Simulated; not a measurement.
**CaV: a trial structure relaxed**

Where does CaV go from the start given, CuPt (L1_1) type (R-3m, No. 166)?

Computed with an electronic-structure code (DFT PBE, scalar-relativistic, plane waves, PAW, unless a step's input says otherwise).

1 further run of the same task is left out (it didn't finish).

**1. Starting point**

It takes space group R-3m (No. 166, trigonal). Conventional cell: a = 3.069 Å, b = 3.069 Å, c = 14.664 Å, α = 90.00°, β = 90.00°, γ = 120.00°. Ca (site symmetry -3m) has 6 V at 3.02 Å and 6 Ca at 3.07 Å as nearest neighbours. Around V (site symmetry -3m) lie 6 Ca at 3.02 Å and 6 V at 3.07 Å.

Coordinates:

```
Ca V
1.0
     1.53464    0.88602    4.88811
    -1.53464    0.88602    4.88811
     0.00000   -1.77205    4.88811
Ca V
1 1
Direct
  0.00000 0.00000 0.00000
  0.50000 0.50000 0.50000
```

**2. Probe: one point at the start**

input.yaml

```yaml
crystal:
  lattice:
    - [1.5346376328, 0.8860234504, 4.8881050526]
    - [-1.5346376328, 0.8860234504, 4.8881050526]
    - [0.0, -1.7720469008, 4.8881050526]
  atoms:
    - { symbol: Ca, position: [0.0, 0.0, 0.0] }
    - { symbol: V, position: [0.5, 0.5, 0.5], spin: 2.0 }
basis:
  ecutwfc: 420
kpoints:
  mp_grid: { grid: [6, 6, 6] }
hamiltonian:
  xc: pbe
scf:
  occupations: { method: gaussian, width: 0.1 }
  lower_state_search: "off"
output:
  forces: true
  stress: true
  eigenvalues: true
  populations: true
magnetization:
  spin_polarized: true
```

On the command line:

```sh
> dft run input.yaml --threads 1 --pin off --max-ram 2560MiB --backend cpu --events-out ev --progress --plain --runs-dir out
```

Output (excerpt; [...] marks lines left out):

```text
Warning: RAYON_NUM_THREADS=1 ignored (pool sized by the plan → 1); use --threads N
[...]
Pseudopotentials: kind: paw
Pseudopotential: Ca, paw, valence charge 10, recommended cutoff 420 eV (normal), Ca.paw
Pseudopotential: V, paw, valence charge 13, recommended cutoff 420 eV (normal), V.paw
Functional definition: PBE
[...]
Crystal: 2 atoms, lattice volume = 39.879 Å³
Basis set: ecut = 420 eV, 785 PW (Γ), FFT grids on a1−a3, a2−a3, a3, exchange–correlation on 48×48×72 points (8 copies of the dense FFT grid, shifted against one another)
Bands: 17, of which v1, the nominal top of the filled ones, is band 12 counted from 1 (11 counted from 0)
Symmetry: 12 space group operations
Space group: R-3m (ITA 166), of the structure as read, at distance tolerance 3.4e-5 Å
Magnetic group: BNS 166.97 (UNI 1327), of the structure as read, at distance tolerance 3.4e-5 Å
k-points: 32 of 216
[...]
Starting moments: Σ|m| = 2 μB on 1 of 2 sites
[...]
SCF iter   1: F=—  HF=-4726.954374 eV  |F-HF|=—  |Δ(HF+E_count)|=         —  Δρ=5.19e-2 (↑5.19e-2 ↓1.94e-2)  dr2=6.76e-1  dr2_m=4.25e-1  M=1.685 μB ∫|m|=1.778 μB  β_m=0.30  ethr=2.78e-3  ⟨swp⟩=1.0  Hψ=7660  notcnv=0
[...]
spin-set hold released at iteration 19 (site moments' squared step at or under half its running peak, from the soft ceiling on): the magnetisation degrees of freedom join the quasi-Newton model from the next iteration; the mixer history was flushed
[...]
No search for a lower state was made along the close's negative reading: the deck asks for none (scf.lower_state_search: off) (following: asked_to_warn; scf.lower_state_search in the input reference).
SCF converged after 28 iterations
Magnetization: 1.6452 μB (12.3226 up, 10.6774 down)
Absolute magnetization: 1.8022 μB (∫|ρ↑−ρ↓|, with the PAW one-centre terms)
Spin contamination: 0.0516 ħ² per cell (⟨S²⟩ above its minimum at these occupations)
Per-site moments (μB) at R_I (Å): [(-0.02830892563063543, 1.245281613123573), (1.4685172371927413, 1.245281613123573)]
Free energy (F): -4727.025905 eV
[...]
E sigma→0 (E₀):  -4727.020144 eV
Entropy (-TS):   -0.011522 eV (-5.761 meV/atom)
Fermi energy:    11.334015 eV
[...]
--- Forces (eV/Å), atoms counted from 1 ---
  atom   1  Ca     0.00000000     0.00000000    -0.00000000
  atom   2  V      0.00000000     0.00000000    -0.00000000
[...]
--- Stress (GPa, compression-positive) ---
        5.465383      -0.000000       0.000000
       -0.000000       5.465383       0.000000
        0.000000       0.000000      12.686699
  P = ⅓ Tr σ = 7.8725 GPa (78.725 kbar)
--- Band table (eV; the first three rows and the last of 64) ---
  k-point 0 ↑: bands = ["-53.2728", "-29.0553", "-27.1408", "-27.0073", "-27.0073", "-10.0725", "-9.6504", "-9.6504", "5.7778", "9.1896", "11.1516", "11.1516", "11.9409", "11.9409", "12.4133", "12.8889", "15.3904"]
[...]
--- Löwdin populations: 2 sites ---
  site symbol       q [e]    m [muB]
     0     Ca      8.9400    -0.0687
     1      V     13.2976     1.6797
  spilling = 0.033148 (of n_electrons = 23.000000)
```

It took 5.5 s on 1 thread of Arm Neoverse V2, shared host; peak memory 0.31 GiB.

By site:

| atom | moment in the atom's sphere (μB) | Löwdin electrons |
| --- | --- | --- |
| Ca1 | -0.03 | 8.94 |
| V2 | 1.47 | 13.30 |

The Löwdin counts miss 0.76 of the 23 electrons, which the atomic orbitals do not span, so they are no charges.

Read-out: pressure 7.9 GPa, largest force 0.00 eV/Å, gap on this mesh none (metal). Stress or forces are large, so a loose relaxation on a coarse mesh comes first.

**3. Rough relaxation on the coarse mesh**

input.yaml: that of step 2 with these lines changed.

```diff
@@ -7,3 +7,3 @@
     - { symbol: Ca, position: [0.0, 0.0, 0.0] }
-    - { symbol: V, position: [0.5, 0.5, 0.5], spin: 2.0 }
+    - { symbol: V, position: [0.5, 0.5, 0.5], spin: 1.62 }
 basis:
@@ -24 +24,6 @@
   spin_polarized: true
+relax:
+  adjacent_minimum: "off"
+  f_tol: 0.04
+  max_steps: 70
+  cell: { stress_tol: 0.4 }
```

On the command line:

```sh
> dft run input.yaml --threads 1 --pin off --max-ram 2560MiB --backend cpu --events-out ev --progress --plain --runs-dir out
```

Output:

```text
Warning: RAYON_NUM_THREADS=1 ignored (pool sized by the plan → 1); use --threads N
basis.fft_grid_basis auto: the FFT boxes are laid along the combinations [[1, 0, -1], [0, 1, -1], [0, 0, 1]] of the cell's own vectors, 3.069, 3.069 and 5.199 Å long. The dense box has 24×24×36 points. Along the cell's own vectors, as sized, it would have 36×36×36, 2.25 times as many. Of the 12 symmetry operations that the crystal satisfies within crystal.symmetry.tolerance (time reversal apart; of a slab, those that keep its plane) the dense box along the cell's own vectors carries 12, and the one as laid loses 8 of those. basis.fft_grid_basis: typed keeps the cell's own vectors: state it where this run's energies or levels are differenced outside the engine with another run's, or held beside a run that keeps those vectors.
Engine: dft, aarch64-unknown-linux-gnu
[... 4 set-up lines as earlier in the session ...]
  parameter kappa = 0.804
  parameter beta = 0.06672455060314922
  exchange = pbe_x(kappa = kappa, mu = beta*pi^2/3)
  correlation = pbe_c(beta = beta)
Crystal: 2 atoms, lattice volume = 39.879 Å³
Basis set: ecut = 420 eV, 785 PW (Γ), FFT grids on a1−a3, a2−a3, a3, exchange–correlation on 48×48×72 points (8 copies of the dense FFT grid, shifted against one another)
Bands: 17, of which v1, the nominal top of the filled ones, is band 12 counted from 1 (11 counted from 0)
[... 2 set-up lines as earlier in the session ...]
Magnetic group: BNS 166.97 (UNI 1327), of the structure as read, at distance tolerance 3.4e-5 Å
k-points: 32 of 216
Non-local potential: Ca, projectors of the file, l = 0: 3, l = 1: 2, l = 2: 2
Non-local potential: V, projectors of the file, l = 0: 3, l = 1: 2, l = 2: 3, l = 3: 1
PAW form: soft (Blöchl's): semilocal exchange-correlation on the pseudo side does not see the compensation charge
PAW one-centre angular grid: Ca, 110 points (default); XC on 64 Gauss nodes
PAW one-centre angular grid: V, 590 points (default); XC on 64 Gauss nodes
Initial density: superposition of atomic densities (chi_scale 0.1, normalization cell)
Starting moments: Σ|m| = 1.62 μB on 1 of 2 sites
Initial wavefunctions: pseudopotential atomic-orbital guess
Functional: x = pbe(κ = 0.804, μ = 0.2195149727645171), c = pbe(β = 0.06672455060314922)
SCF iter   1: F=—  HF=-4727.031243 eV  |F-HF|=—  |Δ(HF+E_count)|=         —  Δρ=4.78e-2 (↑4.78e-2 ↓1.26e-2)  dr2=8.82e-1  dr2_m=2.70e-1  M=1.386 μB ∫|m|=1.470 μB  β_m=0.30  ethr=3.10e-3  ⟨swp⟩=6.3  Hψ=6051  notcnv=0
preconditioner: auto → none  [metal: Δε(μ)=0.016 eV  Ē_g=3.303 eV  σ=0.100 eV  W_gap=0.09  n_scr=8 (ndim 8)  ℏωp=15.6 eV  f_vac=0.000  D(μ)=3.60/eV (n_scr^D=36)  sad-step TF]
SCF iter   2: F=—  HF=-4726.975598 eV  |F-HF|=—  |Δ(HF+E_count)|=   5.56e-2  Δρ=1.49e-2 (↑1.42e-2 ↓1.49e-2)  dr2=1.18e-1  dr2_m=5.46e-2  M=1.569 μB ∫|m|=1.644 μB  β_m=1.00  ethr=3.10e-3  ⟨swp⟩=2.0  Hψ=1889  notcnv=0  defer=36
SCF iter   3: F=—  HF=-4727.028378 eV  |F-HF|=—  |Δ(HF+E_count)|=   5.28e-2  Δρ=6.97e-3 (↑6.97e-3 ↓5.39e-3)  dr2=5.70e-2  dr2_m=1.31e-3  M=1.584 μB ∫|m|=1.709 μB  β_m=1.00  ethr=5.15e-4  ⟨swp⟩=2.1  Hψ=1578  notcnv=0  defer=37
SCF iter   4: F=—  HF=-4727.026110 eV  |F-HF|=—  |Δ(HF+E_count)|=   2.27e-3  Δρ=4.77e-3 (↑4.77e-3 ↓2.24e-3)  dr2=5.84e-3  dr2_m=2.50e-3  M=1.636 μB ∫|m|=1.778 μB  β_m=1.00  ethr=2.48e-4  ⟨swp⟩=2.1  Hψ=1570  notcnv=0  defer=37
SCF iter   5: F=—  HF=-4727.025647 eV  |F-HF|=—  |Δ(HF+E_count)|=   4.64e-4  Δρ=8.62e-4 (↑8.62e-4 ↓5.92e-4)  dr2=3.19e-4  dr2_m=1.01e-4  M=1.647 μB ∫|m|=1.799 μB  β_m=1.00  ethr=2.54e-5  ⟨swp⟩=2.5  Hψ=1964  notcnv=0  defer=37
SCF iter   6: F=—  HF=-4727.025522 eV  |F-HF|=—  |Δ(HF+E_count)|=   1.25e-4  Δρ=4.65e-4 (↑4.65e-4 ↓2.38e-4)  dr2=9.54e-5  dr2_m=2.06e-5  M=1.652 μB ∫|m|=1.808 μB  β_m=0.30  ethr=1.39e-6  ⟨swp⟩=2.7  Hψ=1670  notcnv=0  defer=37
Mixer restart at iter 6: flushing history
spin-set hold released at iteration 6 (site moments contracting): the magnetisation degrees of freedom join the quasi-Newton model from the next iteration; the mixer history was flushed
SCF iter   7: F=—  HF=-4727.025673 eV  |F-HF|=—  |Δ(HF+E_count)|=   1.50e-4  Δρ=2.93e-4 (↑2.93e-4 ↓2.16e-4)  dr2=1.23e-4  dr2_m=7.71e-6  M=1.649 μB ∫|m|=1.806 μB  β_m=0.60  ethr=4.15e-7  ⟨swp⟩=1.8  Hψ=1272  notcnv=0  defer=37
SCF iter   8: F=—  HF=-4727.027950 eV  |F-HF|=—  |Δ(HF+E_count)|=   2.28e-3  Δρ=3.58e-3 (↑3.58e-3 ↓1.85e-3)  dr2=2.18e-2  dr2_m=3.63e-4  M=1.669 μB ∫|m|=1.819 μB  β_m=0.26  ethr=4.15e-7  ⟨swp⟩=2.1  Hψ=1853  notcnv=0  defer=37  recentre
SCF iter   9: F=—  HF=-4727.025855 eV  |F-HF|=—  |Δ(HF+E_count)|=   2.10e-3  Δρ=1.92e-4 (↑1.92e-4 ↓1.29e-4)  dr2=3.41e-6  dr2_m=8.56e-6  M=1.649 μB ∫|m|=1.805 μB  β_m=0.68  ethr=4.15e-7  ⟨swp⟩=2.1  Hψ=1860  notcnv=0  defer=37
SCF iter  10: F=—  HF=-4727.025904 eV  |F-HF|=—  |Δ(HF+E_count)|=   4.93e-5  Δρ=1.55e-4 (↑1.55e-4 ↓5.10e-5)  dr2=1.30e-5  dr2_m=3.55e-6  M=1.647 μB ∫|m|=1.803 μB  β_m=0.84  ethr=1.48e-8  ⟨swp⟩=2.0  Hψ=1870  notcnv=0  defer=36
SCF iter  11: F=—  HF=-4727.025905 eV  |F-HF|=—  |Δ(HF+E_count)|=   9.08e-7  Δρ=6.31e-5 (↑6.31e-5 ↓1.80e-5)  dr2=1.17e-6  dr2_m=4.84e-7  M=1.647 μB ∫|m|=1.802 μB  β_m=0.75  ethr=1.48e-8  ⟨swp⟩=2.2  Hψ=1395  notcnv=0  defer=36
SCF iter  12: F=—  HF=-4727.025905 eV  |F-HF|=—  |Δ(HF+E_count)|=   1.04e-7  Δρ=2.88e-5 (↑2.88e-5 ↓1.32e-5)  dr2=4.98e-7  dr2_m=1.42e-7  M=1.646 μB ∫|m|=1.802 μB  β_m=0.88  ethr=5.10e-9  ⟨swp⟩=2.5  Hψ=1708  notcnv=0  defer=36
iter 13 did not close the SCF: its close was put off for a magnetic moment that had not settled (scf_convergence_deferred on its scf_iter line)
SCF iter  13: F=-4727.025905 eV  HF=-4727.025905 eV  |F-HF|=1.20e-8  |Δ(HF+E_count)|=   1.29e-7  Δρ=1.67e-5 (↑1.67e-5 ↓7.76e-6)  dr2=4.69e-8  dr2_m=4.93e-8  M=1.646 μB ∫|m|=1.801 μB  β_m=0.94  ethr=4.35e-10  ⟨swp⟩=4.1  Hψ=4192  notcnv=0
SCF iter  14: F=-4727.025905 eV  HF=-4727.025905 eV  |F-HF|=3.72e-9  |Δ(HF+E_count)|=   5.99e-8  Δρ=2.91e-6 (↑2.61e-6 ↓2.91e-6)  dr2=2.05e-9  dr2_m=2.09e-9  M=1.645 μB ∫|m|=1.800 μB  ethr=2.04e-10  ⟨swp⟩=2.0  Hψ=3355  notcnv=0
SCF 1 converged in 14 iterations: F = -4727.025905 eV  dr2 = 2.05e-9
relax step   1: F+E_penalty+E_count = -4727.02590481 eV  Δ(F+E_penalty+E_count) = +0.000e0 eV  max|allowed force component| = 2.104e-29 eV/Å  Δτ_max = 0.0000 Å  P = +7.872 GPa  Ω = 39.879 Å³  (14 SCF iters, dr2 threshold 1.00e-7 eV, accepted)
[... from here on, the SCF cycles and remarks between the steps are left out ...]
relax step   2: F+E_penalty+E_count = -4727.16164268 eV  Δ(F+E_penalty+E_count) = -1.357e-1 eV  max|allowed force component| = 1.336e-28 eV/Å  Δτ_max = 0.0000 Å  P = +3.205 GPa  Ω = 43.403 Å³  energy of the carried Pulay correction = -4.818e-4 eV  (13 SCF iters, dr2 threshold 2.00e-7 eV, accepted)
relax step   3: F+E_penalty+E_count = -4727.25822476 eV  Δ(F+E_penalty+E_count) = -9.658e-2 eV  max|allowed force component| = 1.052e-30 eV/Å  Δτ_max = 0.0000 Å  P = +2.936 GPa  Ω = 46.572 Å³  energy of the carried Pulay correction = -8.862e-4 eV  (18 SCF iters, dr2 threshold 2.00e-7 eV, accepted)
relax step   4: F+E_penalty+E_count = -4727.28707630 eV  Δ(F+E_penalty+E_count) = -2.885e-2 eV  max|allowed force component| = 8.415e-30 eV/Å  Δτ_max = 0.0000 Å  P = -1.730 GPa  Ω = 52.466 Å³  energy of the carried Pulay correction = -1.569e-3 eV  (9 SCF iters, dr2 threshold 2.00e-7 eV, accepted)
relax step   5: F+E_penalty+E_count = -4727.30880500 eV  Δ(F+E_penalty+E_count) = -2.173e-2 eV  max|allowed force component| = 4.174e-30 eV/Å  Δτ_max = 0.0000 Å  P = +0.002 GPa  Ω = 50.245 Å³  energy of the carried Pulay correction = -1.333e-3 eV  (8 SCF iters, dr2 threshold 2.00e-7 eV, accepted)
relax step   6: F+E_penalty+E_count = -4727.26225100 eV  Δ(F+E_penalty+E_count) = +4.655e-2 eV  max|allowed force component| = 1.345e-28 eV/Å  Δτ_max = 0.0000 Å  P = +2.743 GPa  Ω = 46.771 Å³  energy of the carried Pulay correction = -9.107e-4 eV  (8 SCF iters, dr2 threshold 2.00e-7 eV, rejected (line search))
relax step   7: F+E_penalty+E_count = -4727.30963404 eV  Δ(F+E_penalty+E_count) = -8.290e-4 eV  max|allowed force component| = 6.311e-29 eV/Å  Δτ_max = 0.0000 Å  P = -0.087 GPa  Ω = 50.329 Å³  energy of the carried Pulay correction = -1.340e-3 eV  (10 SCF iters, accepted)
relax step   8: F+E_penalty+E_count = -4727.31706186 eV  Δ(F+E_penalty+E_count) = -7.428e-3 eV  max|allowed force component| = 4.207e-30 eV/Å  Δτ_max = 0.0000 Å  P = +0.249 GPa  Ω = 50.329 Å³  stress off target by 2.76e-1 GPa  SCF on the basis re-selected at this cell (its energy is not comparable with the rows above)  (7 SCF iters)
basis re-selected at this cell: Δ(F+E_penalty+E_count) = -7.428e-3 eV, ΔP = +0.337 GPa vs the last step (what re-selecting the basis moved, of the pressure what is left beyond the Pulay correction that the steps carried, after the strain that the cell walked since its last selection, with what the two solves' SCF thresholds leave and, on support functions, any second-order correction that the steps lacked; it is no measure of the basis error at this ecutwfc). The dense FFT grid was sized anew with the basis: this SCF ran on 24×24×40 points, the steps before it on 24×24×36, so part of this shift can come from that change (see relax.cell in the input reference). This SCF's stress stands 2.76e-1 GPa from its target on what of the cell is left free (relax.cell.stress_tol is 4.00e-1 GPa) and its largest allowed force component is 4.21e-30 eV/Å (relax.f_tol is 4.00e-2 eV/Å): within both
SCF converged after 7 iterations
Magnetization: 3.0660 μB (13.0330 up, 9.9670 down)
Absolute magnetization: 3.2751 μB (∫|ρ↑−ρ↓|, with the PAW one-centre terms)
Spin contamination: 0.1033 ħ² per cell (⟨S²⟩ above its minimum at these occupations)
Per-site moments (μB) at R_I (Å): [(0.016486952182666426, 1.3327513893196414), (2.7061312987363815, 1.3327513893196414)]
Free energy (F): -4727.317062 eV
Harris-Foulkes:  -4727.317062 eV  (|F-HF|=2.03e-10)
Internal energy: -4727.310532 eV  (E = F + TS)
E sigma→0 (E₀):  -4727.313797 eV
Entropy (-TS):   -0.006530 eV (-3.265 meV/atom)
Fermi energy:    8.676174 eV
--- Per-component energies (eV) ---
  E_band       = -376.398144
  E_kinetic    = 610.328497
  E_local      = -2054.861702  (includes V_loc(G=0)·N_el)
  E_nonlocal   = 24.162092
  E_hartree    = 821.491614
  E_xc         = -264.704459
  E_vxc        = -332.503054  (∫ρ·V_xc dr)
  E_paw        = -1974.059496  (= ΣΔE_a)
  E_vpaw       = -266.508299  (= ΣTr[D̂ρ^β])
  E_aug_tail   = 0.000267  (compensation charges beyond the density's cutoff)
  E_ewald      = -1889.667345
  E_smearing   = -0.006530  (= −TS)
  E_closure    = 0.000000  (closes the sum)
  Σ components = -4727.317062   (vs F -4727.317062, Δ=0.00e0)
--- Forces (eV/Å), atoms counted from 1 ---
  atom   1  Ca    -0.00000000     0.00000000    -0.00000000
  atom   2  V      0.00000000     0.00000000     0.00000000
  max |Σ_I F_I| component: 8.41e-30 eV/Å
--- Stress (GPa, compression-positive) ---
        0.235866       0.000000       0.000000
       -0.000000       0.235866       0.000000
        0.000000       0.000000       0.275532
  P = ⅓ Tr σ = 0.2491 GPa (2.491 kbar)
--- Band table (eV; the first three rows and the last of 64) ---
  k-point 0 ↑: bands = ["-56.2771", "-32.2321", "-30.1187", "-30.1024", "-30.1024", "-13.2532", "-13.0595", "-13.0595", "3.3061", "6.6947", "8.1033", "8.1033", "8.7667", "8.7667", "9.1118", "9.9480", "12.2273"]
  k-point 1 ↑: bands = ["-56.2755", "-32.2156", "-30.1187", "-30.1164", "-30.1065", "-13.2339", "-13.1865", "-13.0877", "3.8928", "7.0394", "7.8889", "8.1474", "8.2902", "8.8059", "9.4103", "10.3130", "11.6630"]
  k-point 2 ↑: bands = ["-56.2723", "-32.1823", "-30.1511", "-30.1147", "-30.1118", "-13.4322", "-13.1950", "-13.1435", "5.4256", "7.3123", "7.6828", "7.9077", "8.4916", "9.0813", "9.1303", "10.4475", "11.4696"]
  k-point 31 ↓: bands = ["-53.8700", "-32.2282", "-27.7914", "-27.7914", "-27.5699", "-13.2208", "-13.0723", "-13.0723", "5.5167", "5.5618", "9.8989", "10.2572", "10.2572", "10.9512", "11.1897", "11.1897", "11.8612"]
--- Relaxed structure (7 steps of the walk, 6 accepted, 1 SCFs on fresh bases) ---
  F+E_penalty+E_count = -4727.31706186 eV   max|allowed force component| = 4.207e-30 eV/Å   (the final SCF, on the basis selected at the relaxed cell)
  cell:  # Å, volume = 50.3289 Å³
    - [1.6755251821779507, 0.9673649149644366, 5.175177601831676]
    - [-1.6755251821779507, 0.9673649149644366, 5.175177601831676]
    - [9.433099666688635e-17, -1.934729829928873, 5.175177601831676]
  atoms:
    - { symbol: Ca, position: [-4.052552560775235e-34, -4.0525525607752345e-34, -4.3921897946133435e-34] }
    - { symbol: V, position: [0.5, 0.49999999999999994, 0.5] }
--- Löwdin populations: 2 sites ---
  site symbol       q [e]    m [muB]
     0     Ca      9.0906    -0.1129
     1      V     13.1700     3.0505
  spilling = 0.032147 (of n_electrons = 23.000000)
```

Wall time 24 s (1 thread of Arm Neoverse V2, shared host); peak memory 0.35 GiB.

Relaxation path:

```csv
step,E - E(step 1) (eV/cell),largest force component (eV/Å),pressure (GPa),volume (Å³)
1,0.0000,0.0000,7.87,39.88
2,-0.1357,0.0000,3.21,43.40
3,-0.2323,0.0000,2.94,46.57
4,-0.2612,0.0000,-1.73,52.47
5,-0.2829,0.0000,0.00,50.24
6,-0.2363,0.0000,2.74,46.77
7,-0.2837,0.0000,-0.09,50.33
8,-0.2912,0.0000,0.25,50.33
```

Step 1 is the start. Step 8 repeats the geometry before it on a plane-wave basis chosen anew for that cell, so its energy need not be comparable with the rows above. Step 6 was tried and not accepted.

Lengths and angles in the start's conventional setting:

|  | before | after | change |
| --- | --- | --- | --- |
| a (Å) | 3.069 | 3.351 | +9.2 % |
| b (Å) | 3.069 | 3.351 | +9.2 % |
| c (Å) | 14.664 | 15.526 | +5.9 % |
| volume (Å³/atom) | 19.94 | 25.16 | +26.2 % |
| shortest distance (Å) | 3.019 | 3.231 | +7.0 % |
| space group (0.01 Å) | R-3m | R-3m | same |

Forces and stress were held to the start's 12 operations: a distortion of lower symmetry was not tested.

Site by site:

| atom | moment in the atom's sphere (μB) | Löwdin electrons |
| --- | --- | --- |
| Ca1 | 0.02 | 9.09 |
| V2 | 2.71 | 13.17 |

The Löwdin counts miss 0.74 of the 23 electrons, which the atomic orbitals do not span, so they are no charges.

(Part 1 of 2 ends here.)
